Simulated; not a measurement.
# Li3BrO: the cost of one run

Computed with an electronic-structure code (DFT PBE, scalar-relativistic, plane waves, PAW, unless a step's input says otherwise).

1 further run of the same task is left out (set aside as unsound or not needed).

### 1 The starting structure

Symmetry: Pm-3m, No. 221, cubic system. Conventional cell: a = 3.988 Å, b = 3.988 Å, c = 3.988 Å, α = 90.00°, β = 90.00°, γ = 90.00°. Around Li (site symmetry 4/mmm) lie 2 O at 1.99 Å and 8 Li at 2.82 Å and 4 Br at 2.82 Å. Br (site symmetry m-3m) is surrounded by 12 Li at 2.82 Å. O (site symmetry m-3m) is surrounded by 6 Li at 1.99 Å.

As a file:

```
Li Br O
1.0
     3.98784    0.00000    0.00000
     0.00000    3.98784    0.00000
     0.00000    0.00000    3.98784
Li Br O
3 1 1
Direct
  0.00000 0.00000 0.50000
  0.50000 0.00000 0.00000
  0.00000 0.50000 0.00000
  0.50000 0.50000 0.50000
  0.00000 0.00000 0.00000
```

It is the end of an earlier relaxation with the same method, from a distorted copy of a database structure. At a tolerance of 0.02 Å it has space group Pm-3m (No. 221); it has 12.68 Å³/atom, an uncorrected energy of -1.70 eV/atom over the elements and, on its mesh, gap 4.39 eV.

### 2 The cell scaled to 0.97 of its volume

input.yaml reads:

```yaml
crystal:
  lattice:
    - [3.9475595038, 0.0, 0.0]
    - [0.0, 3.9475595038, 0.0]
    - [0.0, 0.0, 3.9475595038]
  atoms:
    - { symbol: Li, position: [0.0, 0.0, 0.5] }
    - { symbol: Li, position: [0.5, 0.0, 0.0] }
    - { symbol: Li, position: [0.0, 0.5, 0.0] }
    - { symbol: Br, position: [0.5, 0.5, 0.5] }
    - { symbol: O, position: [0.0, 0.0, 0.0] }
basis:
  ecutwfc: 420
kpoints:
  mp_grid: { grid: [6, 6, 6] }
hamiltonian:
  xc: pbe
scf:
  occupations: { method: gaussian, width: 0.02 }
output:
  forces: true
  stress: true
  eigenvalues: true
```

Run with:

```sh
$ dft run input.yaml --threads 1 --pin off --max-ram 2048MiB --backend cpu --events-out ev --progress --plain --runs-dir out
```

What time and memory should one allow on 1 thread of Arm Neoverse V2, shared host?

About 1.6 s, with a peak of 0.36 GiB.
